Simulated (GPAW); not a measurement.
The system is HoO.

```
Ho O
1.0
     3.06403    0.00000    0.00000
    -1.53202    2.65353    0.00000
     0.00000    0.00000    2.99034
Ho O
1 1
Direct
  0.00000 0.00000 0.00000
  0.66667 0.33333 0.50000
```

The cell comes from a database or a generator and needn't be the stable form of this composition.

Base run:

| Item | Value |
| --- | --- |
| Program | GPAW 26.7.0 |
| Functional | r2SCAN |
| Potentials or basis | GPAW PAW data sets (gpaw-data 1.2.1) |
| Cutoff | 600 eV |
| Basis | pw |
| k mesh | 7 × 7 × 6 |
| Occupations | gaussian, width 0.05 eV |
| Spin | collinear spin, random start |
| Starting moments | [3.1, 0.0] μB |
| Hubbard terms | Ho f U = 5 eV |

Its results: pressure 27.0 GPa; site moments Ho +3.74; O -0.03 μB.

**Question.** The run is repeated on the same cell with these changes: moments at the start from [3.1, 0.0] to [-2.08, 0.0]; fixed moment from none to -2.08 μB. What comes out?

**Answer.** Pressure 31.0 GPa; site moments Ho -2.36; O +0.02 μB.

Caveats: the cutoff is short for stress and forces, so pressures can be off by a GPa or more; one-centre terms of the f shell are cut off; the magnetic or orbital state may not be the lowest; the PAW data sets were made with another functional, which shifts forces and pressure a little; the pressure on the cell as given is tens of GPa (some runs); the total moment is fixed, so each spin has its own Fermi level (some runs).

Of two timed runs behind this (inputs of 2 atoms), the shorter took 5.4 min of wall time and the longer 56 min, on one thread of Intel Xeon at 2.5 GHz (Skylake/Cascade Lake). The hosts were shared with other jobs.
